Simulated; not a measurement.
# AlF2H5OSi: search for a transition state

Is there a first-order saddle for this four-centre ligand exchange, which should form Al1–O6, H2–H5 and break Al1–H2, H5–O6, and which two structures does it connect?

Program: an electronic-structure code, Gaussian basis. Level of theory: PBE0-D4, def2-SVP first, then def2-TZVP. These are calculated values, not measurements.

152 further runs of the same task are left out: 152 set aside as unsound or not needed.

**1. Starting geometry**

The guess: 10 atoms, charge 0, spin multiplicity 1.

Atoms are counted from 1 here; the program's logs count them from 0.

Bond lengths: Al1–H2 1.682 Å, Al1–F3 1.644 Å, Al1–F4 1.644 Å, Al1–H5 1.695 Å, Al1–O6 1.740 Å, O6–Si7 1.648 Å, Si7–H8 1.464 Å, Si7–H9 1.461 Å, Si7–H10 1.456 Å. Angles: H2–Al1–F3 107.5°, H2–Al1–F4 107.2°, H2–Al1–H5 38.4°, H2–Al1–O6 85.0°, F3–Al1–F4 122.1°, F3–Al1–H5 118.4°, F3–Al1–O6 114.0°, F4–Al1–H5 117.7°, F4–Al1–O6 113.9°, H5–Al1–O6 46.6°, Al1–O6–Si7 168.1°, O6–Si7–H8 103.4°, O6–Si7–H9 105.6°, O6–Si7–H10 107.4°, H8–Si7–H9 112.1°, H8–Si7–H10 113.5°, H9–Si7–H10 113.9°.

Geometry (Å):

```mol
AlF2H5OSi
  3D, bonds by distance, orders not assigned

 10  9  0  0  0  0  0  0  0  0999 V2000
   -1.6251    0.0630   -0.1063 Al  0  0
   -1.5171   -1.5448    0.3753 H   0  0
   -2.2215    0.0799   -1.6381 F   0  0
   -2.3413    0.8918    1.1194 F   0  0
   -0.4908   -1.1272    0.3054 H   0  0
    0.1128    0.0456   -0.0227 O   0  0
    1.7308    0.3611   -0.0142 Si  0  0
    2.3213   -0.8830   -0.5124 H   0  0
    2.0756    0.6116    1.3836 H   0  0
    1.9554    1.5019   -0.8899 H   0  0
  1  2  8  0
  1  3  8  0
  1  4  8  0
  1  5  8  0
  1  6  8  0
  6  7  8  0
  7  8  8  0
  7  9  8  0
  7 10  8  0
M  END
```

Distances that are to change: Al1–O6 1.74 Å, H2–H5 1.11 Å, Al1–H2 1.68 Å, H5–O6 1.36 Å.

**2. Relaxing the guess with the reacting distances held**

Contents of hold/in.yaml:

```yaml
crystal:
  periodic: [false, false, false]
  atoms:
    - {symbol: Al, position_ang: [-1.625100, 0.063000, -0.106300]}
    - {symbol: H, position_ang: [-1.517100, -1.544800, 0.375300]}
    - {symbol: F, position_ang: [-2.221500, 0.079900, -1.638100]}
    - {symbol: F, position_ang: [-2.341300, 0.891800, 1.119400]}
    - {symbol: H, position_ang: [-0.490800, -1.127200, 0.305400]}
    - {symbol: O, position_ang: [0.112800, 0.045600, -0.022700]}
    - {symbol: Si, position_ang: [1.730800, 0.361100, -0.014200]}
    - {symbol: H, position_ang: [2.321300, -0.883000, -0.512400]}
    - {symbol: H, position_ang: [2.075600, 0.611600, 1.383600]}
    - {symbol: H, position_ang: [1.955400, 1.501900, -0.889900]}
basis:
  gaussian: {orbitals: def2-SVP}
hamiltonian: {xc: pbe0, dispersion: d4}
relax: {f_tol: 0.04, max_steps: 150, escape_saddle: false, constraints: [{distance: [0, 5]}, {distance: [1, 4]}, {distance: [0, 1]}, {distance: [4, 5]}]}
```

On the command line:

```sh
$ dft run in.yaml --threads 4 --pin off --events-out ev --progress --plain --max-ram 9574MiB
```

The runs that follow: A starting Hessian; Saddle search in the small basis; Saddle search in triple zeta; Checking the order of the point; Relaxing after a step of 0.30 Å one way along the mode; Relaxing after a step of 0.30 Å the other way along the mode.

What does the calculation give? Wanted: imaginary mode; barrier from the start side; barrier from the end side; energy of the step; pairs that change; zero-point energy at the saddle.

The runs gave:

| quantity | value |
| --- | --- |
| imaginary mode | 1213i cm⁻¹ |
| barrier from the start side | 70.0 kJ/mol |
| barrier from the end side | 102.6 kJ/mol |
| energy of the step | -32.6 kJ/mol |
| pairs that change | Al1–O6 tightened, H2–H5 formed, Al1–H2 broken, H5–O6 broken |
| zero-point energy at the saddle | 1.340 eV |

One imaginary mode, 1213i cm⁻¹, makes this a first-order saddle. It joins the planned start and end. At PBE0-D4/def2-TZVP the electronic barrier is 70.0 kJ/mol, about 28 kT at 298 K, and the step runs 32.6 kJ/mol downhill. With so stiff a mode tunnelling counts: Wigner's rough correction is a factor of 2.4 at 298 K. A step off the saddle overshot and began above it in energy, so the link to its end is likely but not proven.

Run times: 160 of the runs behind this (inputs of 2 to 10 atoms) took 0.1 s to 2.7 min of wall time each (median 1.9 s), on 4 threads of Arm Neoverse V1. For example: PBE0-D4/def2-SVP (5 runs, 10 atoms), 1.1 to 50 s each; PBE0-D4/def2-TZVP relaxation (4 runs, 2 to 8 atoms), 0.15 to 26 s each; PBE0-D4/def2-TZVP vibrational analysis (7 runs, 2 to 10 atoms), 0.2 s to 2.1 min each; PBE0-D4/def2-TZVP (2 runs, 10 atoms), 1.7 to 2.5 min each. Each time covers all that its run computed. The hosts were shared with other jobs. The program was a development build.
